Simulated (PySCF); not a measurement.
# C₂H₇BS: core binding energies at several levels of theory, part 2 of 3

PySCF 2.14.0. Atoms count from 0. The steps go on from the part before.

### Step 6. Core-electron binding energies: PBE, X2C

What the job is given:

```
{"job": {"kind": "xps", "xc": "PBE"}, "charge": 0, "multiplicity": 1}
B      2.316348    -0.483772    -0.363689
S      0.724362    -1.084648     0.072769
C     -0.353043     0.397162     0.126780
C     -1.761403     0.014874     0.532676
H      3.187352    -1.311535    -0.455567
H      2.506416     0.691897    -0.557701
H      0.089580     1.110502     0.836755
H     -0.336529     0.861320    -0.869975
H     -1.780307    -0.447962     1.530945
H     -2.406026     0.906737     0.561609
H     -2.204282    -0.699284    -0.178111
```

With the program's defaults for keys left out, this is: delta-SCF UKS PBE, pcX-2 on the ionised atom, pcseg-1 elsewhere, spin-free X2C.

Standard output:

```text
ground state, core basis on atom 0 (B), 126 functions
  cycle   1  E = -504.08699883  |g| = 3.61e-01
  cycle   2  E = -504.05403308  |g| = 5.00e-01
  cycle   3  E = -504.12739786  |g| = 6.52e-02
  cycle   4  E = -504.12854405  |g| = 2.87e-02
  cycle   5  E = -504.12879666  |g| = 7.60e-03
  cycle   6  E = -504.12881223  |g| = 3.13e-03
  cycle   7  E = -504.12881573  |g| = 8.61e-04
  cycle   8  E = -504.12881690  |g| = 1.45e-04
  E(ground) = -504.12877289 Eh
hole in B 1s of atom 0
  cycle   1  E = -496.53186920  |g| = 1.17e+00
  cycle   2  E = -494.25591180  |g| = 2.15e+00
  cycle   3  E = -496.78285948  |g| = 5.21e-01
  cycle   4  E = -496.87824592  |g| = 3.82e-01
  cycle   5  E = -496.95886433  |g| = 1.11e-01
  cycle   6  E = -496.96308534  |g| = 8.05e-02
  cycle   7  E = -496.96719877  |g| = 1.34e-02
  cycle   8  E = -496.96733269  |g| = 9.96e-03
  cycle   9  E = -496.96743682  |g| = 4.46e-03
  cycle  10  E = -496.96749182  |g| = 1.73e-03
  cycle  11  E = -496.96750015  |g| = 2.90e-04
  E(ion) = -496.96748340 Eh   <S^2> = 0.8663   hole on atom = 1.000   binding energy = 194.869 eV
ground state, core basis on atom 1 (S), 137 functions
  cycle   1  E = -504.27254291  |g| = 3.54e-01
  cycle   2  E = -504.27259305  |g| = 4.67e-02
  cycle   3  E = -504.27243817  |g| = 4.27e-02
  cycle   4  E = -504.27275288  |g| = 1.47e-02
  cycle   5  E = -504.27282183  |g| = 4.01e-03
  cycle   6  E = -504.27282556  |g| = 4.85e-04
  E(ground) = -504.27297638 Eh
hole in S 1s of atom 1
  cycle   1  E = -412.17298673  |g| = 5.17e+00
  cycle   2  E = -412.05300059  |g| = 2.52e+00
  cycle   3  E = -412.01712073  |g| = 1.49e+00
  cycle   4  E = -413.25697269  |g| = 4.47e-01
  cycle   5  E = -413.36662868  |g| = 1.94e-01
  cycle   6  E = -413.38630416  |g| = 6.23e-02
  cycle   7  E = -413.38793615  |g| = 2.78e-02
  cycle   8  E = -413.38834303  |g| = 3.29e-03
  cycle   9  E = -413.38834787  |g| = 1.74e-03
  cycle  10  E = -413.38834895  |g| = 2.81e-04
  E(ion) = -413.38851451 Eh   <S^2> = 0.7513   hole on atom = 1.000   binding energy = 2473.092 eV
hole in S 2p of atom 1
  cycle   1  E = -497.62734621  |g| = 1.53e+00
  cycle   2  E = -497.24294886  |g| = 1.53e+00
  cycle   3  E = -497.97533427  |g| = 3.70e-01
  cycle   4  E = -498.03939612  |g| = 1.96e-01
  cycle   5  E = -498.05891387  |g| = 6.67e-02
  cycle   6  E = -498.06136547  |g| = 2.14e-02
  cycle   7  E = -498.06146550  |g| = 1.17e-02
  cycle   8  E = -498.06153115  |g| = 2.01e-03
  cycle   9  E = -498.06153258  |g| = 8.31e-04
  cycle  10  E = -498.06153212  |g| = 2.38e-04
  E(ion) = -498.06168609 Eh   <S^2> = 0.7520   hole on atom = 1.001   binding energy = 169.018 eV
  2p3/2 = 168.509 eV   2p1/2 = 169.741 eV
ground state, core basis on atom 2 (C), 126 functions
  cycle   1  E = -504.13585708  |g| = 7.34e-02
  cycle   2  E = -504.13556895  |g| = 3.67e-02
  cycle   3  E = -504.13524267  |g| = 4.82e-02
  cycle   4  E = -504.13596010  |g| = 4.37e-03
  cycle   5  E = -504.13596752  |g| = 1.14e-03
  cycle   6  E = -504.13596372  |g| = 1.33e-04
  E(ground) = -504.13569382 Eh
hole in C 1s of atom 2
  cycle   1  E = -492.88729303  |g| = 1.53e+00
  cycle   2  E = -491.31388138  |g| = 2.32e+00
  cycle   3  E = -493.32352977  |g| = 4.78e-01
  cycle   4  E = -493.37721002  |g| = 3.30e-01
  cycle   5  E = -493.45284162  |g| = 8.41e-02
  cycle   6  E = -493.45661226  |g| = 2.05e-02
  cycle   7  E = -493.45686807  |g| = 4.90e-03
  cycle   8  E = -493.45688427  |g| = 7.58e-04
  cycle   9  E = -493.45688523  |g| = 2.94e-04
  E(ion) = -493.45654449 Eh   <S^2> = 0.7636   hole on atom = 1.000   binding energy = 290.594 eV
ground state, core basis on atom 3 (C), 126 functions
  cycle   1  E = -504.13504304  |g| = 7.26e-02
  cycle   2  E = -504.13496926  |g| = 2.33e-02
  cycle   3  E = -504.13486946  |g| = 3.00e-02
  cycle   4  E = -504.13509533  |g| = 3.85e-03
  cycle   5  E = -504.13509805  |g| = 5.15e-04
  cycle   6  E = -504.13509991  |g| = 1.84e-04
  E(ground) = -504.13472791 Eh
hole in C 1s of atom 3
  cycle   1  E = -492.91908380  |g| = 1.52e+00
  cycle   2  E = -491.87831673  |g| = 2.05e+00
  cycle   3  E = -493.39447480  |g| = 3.77e-01
  cycle   4  E = -493.42531761  |g| = 2.65e-01
  cycle   5  E = -493.46774547  |g| = 6.25e-02
  cycle   6  E = -493.46964770  |g| = 1.37e-02
  cycle   7  E = -493.46976888  |g| = 2.64e-03
  cycle   8  E = -493.46977199  |g| = 1.21e-03
  cycle   9  E = -493.46977436  |g| = 4.47e-04
  E(ion) = -493.46942651 Eh   <S^2> = 0.7603   hole on atom = 1.000   binding energy = 290.218 eV
```

Run time: 13 s. Hardware: 1 thread of Arm Neoverse V2, shared host; peak memory 0.42 GiB.

The holes in one table. −ε is the ground-state orbital energy:

```tsv
hole	stands for	environment	ΔSCF (eV; 2p as the shell's mean)	−ε (eV)	⟨S²⟩
B1s on B0	B0	boron bonded to S, 2 H	194.87 (doubtful)	177.4	0.866
S1s on S1	S1	sulfur bonded to C, B	2473.09	2403.1	0.751
S2p on S1	S1	sulfur bonded to C, B	168.92	155.0	0.752
C1s on C2	C2	sp3 CH2 bonded to S	290.59	270.2	0.764
C1s on C3	C3	methyl carbon	290.22	269.3	0.760
```

Doubtful: the ion did not converge, its hole moved, or its ⟨S²⟩ is well above 0.75.

With the spin-orbit splitting: S1 2p3/2 168.51, 2p1/2 169.74 eV. The table gives each 2p level as the mean over the whole 2p shell (two parts 2p3/2, one part 2p1/2), which differs a little from the single hole in the log.

### Step 7. Core holes by ΔSCF: HF, X2C

Same as in step 6 but for these lines:

```diff
@@ -1,2 +1,2 @@
-{"job": {"kind": "xps", "xc": "PBE"}, "charge": 0, "multiplicity": 1}
+{"job": {"kind": "xps", "xc": "HF"}, "charge": 0, "multiplicity": 1}
 B      2.316348    -0.483772    -0.363689
```

Method: delta-SCF UKS HF, pcX-2 on the ionised atom, pcseg-1 elsewhere, spin-free X2C.

Standard output:

```text
ground state, core basis on atom 0 (B), 126 functions
  cycle   1  E = -502.94520625  |g| = 3.72e-01
  cycle   2  E = -502.99465422  |g| = 1.57e-01
  cycle   3  E = -503.00157067  |g| = 4.56e-02
  cycle   4  E = -503.00250956  |g| = 8.48e-03
  cycle   5  E = -503.00254162  |g| = 2.73e-03
  cycle   6  E = -503.00254765  |g| = 9.35e-04
  cycle   7  E = -503.00254840  |g| = 2.81e-04
  E(ground) = -503.00254840 Eh
hole in B 1s of atom 0
  cycle   1  E = -495.37944527  |g| = 1.14e+00
  cycle   2  E = -495.57385783  |g| = 6.72e-01
  cycle   3  E = -495.77683768  |g| = 1.81e-01
  cycle   4  E = -495.79537176  |g| = 3.20e-02
  cycle   5  E = -495.79686700  |g| = 2.04e-02
  cycle   6  E = -495.79848004  |g| = 1.99e-02
  cycle   7  E = -495.79927078  |g| = 2.05e-02
  cycle   8  E = -495.79747653  |g| = 1.87e-02
  cycle   9  E = -495.79725763  |g| = 2.43e-02
  cycle  10  E = -495.79689939  |g| = 2.53e-02
[... 30 cycles left out ...]
  cycle  41  E = -495.79202173  |g| = 8.36e-04
  cycle  42  E = -495.79202389  |g| = 8.55e-04
  cycle  43  E = -495.79202357  |g| = 8.52e-04
  cycle  44  E = -495.79194445  |g| = 1.17e-03
  cycle  45  E = -495.79202396  |g| = 8.49e-04
  cycle  46  E = -495.79201933  |g| = 8.02e-04
  cycle  47  E = -495.79203066  |g| = 9.17e-04
  cycle  48  E = -495.79201563  |g| = 7.66e-04
  cycle  49  E = -495.79201872  |g| = 7.94e-04
  cycle  50  E = -495.79201065  |g| = 7.33e-04
hole again with damping 0.5
  cycle   1  E = -495.37944527  |g| = 1.14e+00
  cycle   2  E = -495.57385783  |g| = 6.72e-01
  cycle   3  E = -495.79251261  |g| = 7.08e-02
  cycle   4  E = -495.79459103  |g| = 4.12e-02
  cycle   5  E = -495.79557977  |g| = 2.90e-02
  cycle   6  E = -495.79700450  |g| = 2.07e-02
  cycle   7  E = -495.79845648  |g| = 2.05e-02
  cycle   8  E = -495.79956522  |g| = 2.14e-02
  cycle   9  E = -495.79771612  |g| = 1.94e-02
  cycle  10  E = -495.79817831  |g| = 2.05e-02
[... 60 cycles left out ...]
  cycle  71  E = -495.79201052  |g| = 7.31e-04
  cycle  72  E = -495.79200714  |g| = 7.11e-04
  cycle  73  E = -495.79200674  |g| = 7.08e-04
  cycle  74  E = -495.79200571  |g| = 7.03e-04
  cycle  75  E = -495.79199929  |g| = 6.92e-04
  cycle  76  E = -495.79200674  |g| = 7.21e-04
  cycle  77  E = -495.79202018  |g| = 8.62e-04
  cycle  78  E = -495.79199661  |g| = 7.18e-04
  cycle  79  E = -495.79186399  |g| = 2.07e-03
  cycle  80  E = -495.79195933  |g| = 9.06e-04
hole again, all orbitals by overlap
  cycle   1  E = -495.37944527  |g| = 1.14e+00
  cycle   2  E = -495.57385783  |g| = 6.72e-01
  cycle   3  E = -495.79251261  |g| = 7.08e-02
  cycle   4  E = -495.79459103  |g| = 4.12e-02
  cycle   5  E = -495.79557977  |g| = 2.90e-02
  cycle   6  E = -495.79700450  |g| = 2.07e-02
  cycle   7  E = -495.79845648  |g| = 2.05e-02
  cycle   8  E = -495.79956522  |g| = 2.14e-02
  cycle   9  E = -495.79771612  |g| = 1.94e-02
  cycle  10  E = -495.79817831  |g| = 2.05e-02
[... 60 cycles left out ...]
  cycle  71  E = -495.79201052  |g| = 7.31e-04
  cycle  72  E = -495.79200714  |g| = 7.11e-04
  cycle  73  E = -495.79200674  |g| = 7.08e-04
  cycle  74  E = -495.79200571  |g| = 7.03e-04
  cycle  75  E = -495.79199929  |g| = 6.92e-04
  cycle  76  E = -495.79200674  |g| = 7.21e-04
  cycle  77  E = -495.79202018  |g| = 8.62e-04
  cycle  78  E = -495.79199661  |g| = 7.18e-04
  cycle  79  E = -495.79186399  |g| = 2.07e-03
  cycle  80  E = -495.79195933  |g| = 9.06e-04
  E(ion) = -495.79195933 Eh   <S^2> = 1.0111   hole on atom = 1.000   binding energy = 196.210 eV
ground state, core basis on atom 1 (S), 137 functions
  cycle   1  E = -503.14613863  |g| = 9.88e-02
  cycle   2  E = -503.14635876  |g| = 9.45e-03
  cycle   3  E = -503.14637249  |g| = 3.03e-03
  cycle   4  E = -503.14637489  |g| = 9.40e-04
  cycle   5  E = -503.14637545  |g| = 3.56e-04
  E(ground) = -503.14637545 Eh
hole in S 1s of atom 1
  cycle   1  E = -410.90857290  |g| = 5.05e+00
  cycle   2  E = -411.94170730  |g| = 1.15e+00
  cycle   3  E = -412.08564714  |g| = 1.33e-01
  cycle   4  E = -412.09105413  |g| = 2.66e-02
  cycle   5  E = -412.09138150  |g| = 5.59e-03
  cycle   6  E = -412.09142305  |g| = 2.68e-03
  cycle   7  E = -412.09143348  |g| = 1.27e-03
  cycle   8  E = -412.09143691  |g| = 6.18e-04
  cycle   9  E = -412.09143789  |g| = 3.01e-04
  E(ion) = -412.09143789 Eh   <S^2> = 0.7540   hole on atom = 1.000   binding energy = 2477.731 eV
hole in S 2p of atom 1
  cycle   1  E = -496.51307652  |g| = 1.49e+00
  cycle   2  E = -496.87466932  |g| = 5.51e-01
  cycle   3  E = -496.93750694  |g| = 3.46e-02
  cycle   4  E = -496.93847400  |g| = 1.51e-02
  cycle   5  E = -496.93869076  |g| = 6.86e-03
  cycle   6  E = -496.93878405  |g| = 3.52e-03
  cycle   7  E = -496.93881260  |g| = 1.80e-03
  cycle   8  E = -496.93882097  |g| = 8.00e-04
  cycle   9  E = -496.93882276  |g| = 2.95e-04
  E(ion) = -496.93882276 Eh   <S^2> = 0.7631   hole on atom = 1.001   binding energy = 168.916 eV
  2p3/2 = 168.507 eV   2p1/2 = 169.691 eV
ground state, core basis on atom 2 (C), 126 functions
  cycle   1  E = -503.01173294  |g| = 2.84e-02
  cycle   2  E = -503.01184889  |g| = 5.91e-03
  cycle   3  E = -503.01185890  |g| = 2.61e-03
  cycle   4  E = -503.01186125  |g| = 6.22e-04
  cycle   5  E = -503.01186152  |g| = 1.51e-04
  E(ground) = -503.01186152 Eh
hole in C 1s of atom 2
  cycle   1  E = -491.73844225  |g| = 1.50e+00
  cycle   2  E = -492.03679960  |g| = 8.80e-01
  cycle   3  E = -492.30079413  |g| = 1.26e-01
  cycle   4  E = -492.30837742  |g| = 2.56e-02
  cycle   5  E = -492.30922438  |g| = 1.59e-02
  cycle   6  E = -492.30986173  |g| = 8.62e-03
  cycle   7  E = -492.31012387  |g| = 3.36e-03
  cycle   8  E = -492.31016081  |g| = 1.53e-03
  cycle   9  E = -492.31016818  |g| = 8.28e-04
  cycle  10  E = -492.31017078  |g| = 3.60e-04
  E(ion) = -492.31017078 Eh   <S^2> = 0.8067   hole on atom = 1.000   binding energy = 291.208 eV
ground state, core basis on atom 3 (C), 126 functions
  cycle   1  E = -503.00880241  |g| = 2.40e-02
  cycle   2  E = -503.00885615  |g| = 4.77e-03
  cycle   3  E = -503.00886125  |g| = 2.04e-03
  cycle   4  E = -503.00886240  |g| = 2.73e-04
  E(ground) = -503.00886240 Eh
hole in C 1s of atom 3
  cycle   1  E = -491.77090718  |g| = 1.49e+00
  cycle   2  E = -492.13535387  |g| = 7.40e-01
  cycle   3  E = -492.31469899  |g| = 9.97e-02
  cycle   4  E = -492.31901099  |g| = 2.08e-02
  cycle   5  E = -492.31961026  |g| = 1.31e-02
  cycle   6  E = -492.32000134  |g| = 5.65e-03
  cycle   7  E = -492.32007993  |g| = 1.84e-03
  cycle   8  E = -492.32008585  |g| = 6.38e-04
  cycle   9  E = -492.32008653  |g| = 2.79e-04
  E(ion) = -492.32008653 Eh   <S^2> = 0.7856   hole on atom = 1.000   binding energy = 290.856 eV
```

It took 35 s on 1 thread of Arm Neoverse V2, shared host; peak memory 0.43 GiB.

**What went wrong.** The run did not converge. Numbers from the part that failed are no properties of the molecule.

### Step 8. X-ray photoelectron lines: SCAN, X2C

Same as in step 7 but for these lines:

```diff
@@ -1,2 +1,2 @@
-{"job": {"kind": "xps", "xc": "HF"}, "charge": 0, "multiplicity": 1}
+{"job": {"kind": "xps", "basis": "pcX-1"}, "charge": 0, "multiplicity": 1}
 B      2.316348    -0.483772    -0.363689
```

Method: delta-SCF UKS SCAN, pcX-1 on the ionised atom, pcseg-1 elsewhere, spin-free X2C.

Standard output:

```text
ground state, core basis on atom 0 (B), 105 functions
  cycle   1  E = -504.36876416  |g| = 3.30e-01
  cycle   2  E = -504.36038821  |g| = 3.80e-01
  cycle   3  E = -504.40215368  |g| = 4.74e-02
  cycle   4  E = -504.40267417  |g| = 2.45e-02
  cycle   5  E = -504.40284922  |g| = 4.87e-03
  cycle   6  E = -504.40285439  |g| = 1.66e-03
  cycle   7  E = -504.40285475  |g| = 3.45e-04
  E(ground) = -504.42278075 Eh
hole in B 1s of atom 0
  cycle   1  E = -496.78703193  |g| = 1.16e+00
  cycle   2  E = -495.09834864  |g| = 1.89e+00
  cycle   3  E = -497.02117563  |g| = 5.08e-01
  cycle   4  E = -497.11629843  |g| = 3.74e-01
  cycle   5  E = -497.20045291  |g| = 1.13e-01
  cycle   6  E = -497.20702161  |g| = 6.14e-02
  cycle   7  E = -497.20963398  |g| = 1.83e-02
  cycle   8  E = -497.21019645  |g| = 1.58e-02
  cycle   9  E = -497.21058912  |g| = 1.20e-02
  cycle  10  E = -497.21086707  |g| = 6.28e-03
  cycle  11  E = -497.21096686  |g| = 1.83e-03
  cycle  12  E = -497.21097307  |g| = 5.62e-04
  cycle  13  E = -497.21097425  |g| = 1.83e-04
  E(ion) = -497.23295561 Eh   <S^2> = 0.9900   hole on atom = 1.000   binding energy = 195.645 eV
ground state, core basis on atom 1 (S), 117 functions
  cycle   1  E = -504.55026781  |g| = 2.61e-01
  cycle   2  E = -504.55007699  |g| = 3.99e-02
  cycle   3  E = -504.54914525  |g| = 6.67e-02
  cycle   4  E = -504.55057515  |g| = 4.91e-03
  cycle   5  E = -504.55057644  |g| = 3.68e-03
  cycle   6  E = -504.55057979  |g| = 3.38e-04
  E(ground) = -504.55374825 Eh
hole in S 1s of atom 1
  cycle   1  E = -412.30790885  |g| = 5.08e+00
  cycle   2  E = -412.64106324  |g| = 2.15e+00
  cycle   3  E = -412.93318159  |g| = 1.04e+00
  cycle   4  E = -413.46630565  |g| = 3.23e-01
  cycle   5  E = -413.52115822  |g| = 8.52e-02
  cycle   6  E = -413.52510527  |g| = 2.66e-02
  cycle   7  E = -413.52545051  |g| = 7.70e-03
  cycle   8  E = -413.52547559  |g| = 3.90e-03
  cycle   9  E = -413.52548231  |g| = 7.04e-04
  cycle  10  E = -413.52548382  |g| = 2.30e-04
  E(ion) = -413.52073503 Eh   <S^2> = 0.7514   hole on atom = 1.000   binding energy = 2477.134 eV
hole in S 2p of atom 1
  cycle   1  E = -497.85746360  |g| = 1.51e+00
  cycle   2  E = -497.78473882  |g| = 1.26e+00
  cycle   3  E = -498.25377106  |g| = 2.85e-01
  cycle   4  E = -498.29500731  |g| = 9.33e-02
  cycle   5  E = -498.29965106  |g| = 2.99e-02
  cycle   6  E = -498.30017967  |g| = 7.15e-03
  cycle   7  E = -498.30021028  |g| = 2.59e-03
  cycle   8  E = -498.30021433  |g| = 1.45e-03
  cycle   9  E = -498.30021485  |g| = 4.70e-04
  E(ion) = -498.30953155 Eh   <S^2> = 0.7546   hole on atom = 1.001   binding energy = 169.914 eV
  2p3/2 = 169.365 eV   2p1/2 = 170.594 eV
ground state, core basis on atom 2 (C), 105 functions
  cycle   1  E = -504.40417827  |g| = 5.58e-02
  cycle   2  E = -504.40272880  |g| = 8.80e-02
  cycle   3  E = -504.40492414  |g| = 8.05e-03
  cycle   4  E = -504.40493928  |g| = 4.78e-03
  cycle   5  E = -504.40494665  |g| = 1.49e-03
  cycle   6  E = -504.40494916  |g| = 1.51e-04
  E(ground) = -504.42298220 Eh
hole in C 1s of atom 2
  cycle   1  E = -493.12023396  |g| = 1.51e+00
  cycle   2  E = -492.00737659  |g| = 2.04e+00
  cycle   3  E = -493.58946944  |g| = 4.44e-01
  cycle   4  E = -493.65789967  |g| = 2.27e-01
  cycle   5  E = -493.69128293  |g| = 7.32e-02
  cycle   6  E = -493.69429608  |g| = 1.55e-02
  cycle   7  E = -493.69446349  |g| = 4.23e-03
  cycle   8  E = -493.69448670  |g| = 1.91e-03
  cycle   9  E = -493.69449111  |g| = 1.19e-03
  cycle  10  E = -493.69449266  |g| = 3.75e-04
  E(ion) = -493.71341884 Eh   <S^2> = 0.7758   hole on atom = 1.000   binding energy = 291.422 eV
ground state, core basis on atom 3 (C), 105 functions
  cycle   1  E = -504.40428568  |g| = 4.57e-02
  cycle   2  E = -504.40380818  |g| = 6.14e-02
  cycle   3  E = -504.40475016  |g| = 5.89e-03
  cycle   4  E = -504.40475417  |g| = 4.49e-03
  cycle   5  E = -504.40475889  |g| = 7.32e-04
  cycle   6  E = -504.40476051  |g| = 2.62e-04
  E(ground) = -504.42294534 Eh
hole in C 1s of atom 3
  cycle   1  E = -493.15512385  |g| = 1.50e+00
  cycle   2  E = -492.56783773  |g| = 1.73e+00
  cycle   3  E = -493.65700693  |g| = 3.38e-01
  cycle   4  E = -493.69261341  |g| = 1.60e-01
  cycle   5  E = -493.70768923  |g| = 5.09e-02
  cycle   6  E = -493.70908297  |g| = 1.08e-02
  cycle   7  E = -493.70915686  |g| = 3.27e-03
  cycle   8  E = -493.70916533  |g| = 1.94e-03
  cycle   9  E = -493.70916872  |g| = 9.99e-04
  cycle  10  E = -493.70917067  |g| = 2.41e-04
  E(ion) = -493.72701676 Eh   <S^2> = 0.7677   hole on atom = 1.000   binding energy = 291.051 eV
```

Wall time 17 s (1 thread of Arm Neoverse V2, shared host); peak memory 0.43 GiB.

Binding energies by hole, beside the orbital energy of the ground state; the difference holds orbital relaxation and, for a density functional, its self-interaction error:

```tsv
hole	stands for	environment	ΔSCF (eV; 2p as the shell's mean)	−ε (eV)	⟨S²⟩
B1s on B0	B0	boron bonded to S, 2 H	195.65 (doubtful)	180.3	0.990
S1s on S1	S1	sulfur bonded to C, B	2477.13	2415.1	0.751
S2p on S1	S1	sulfur bonded to C, B	169.77	158.3	0.755
C1s on C2	C2	sp3 CH2 bonded to S	291.42	274.7	0.776
C1s on C3	C3	methyl carbon	291.05	273.8	0.768
```

Doubtful: the ion did not converge, its hole moved, or its ⟨S²⟩ is well above 0.75.

With the spin-orbit splitting: S1 2p3/2 169.36, 2p1/2 170.59 eV. The table gives each 2p level as the mean over the whole 2p shell (two parts 2p3/2, one part 2p1/2), which differs a little from the single hole in the log.

[end of part 2 of 3]
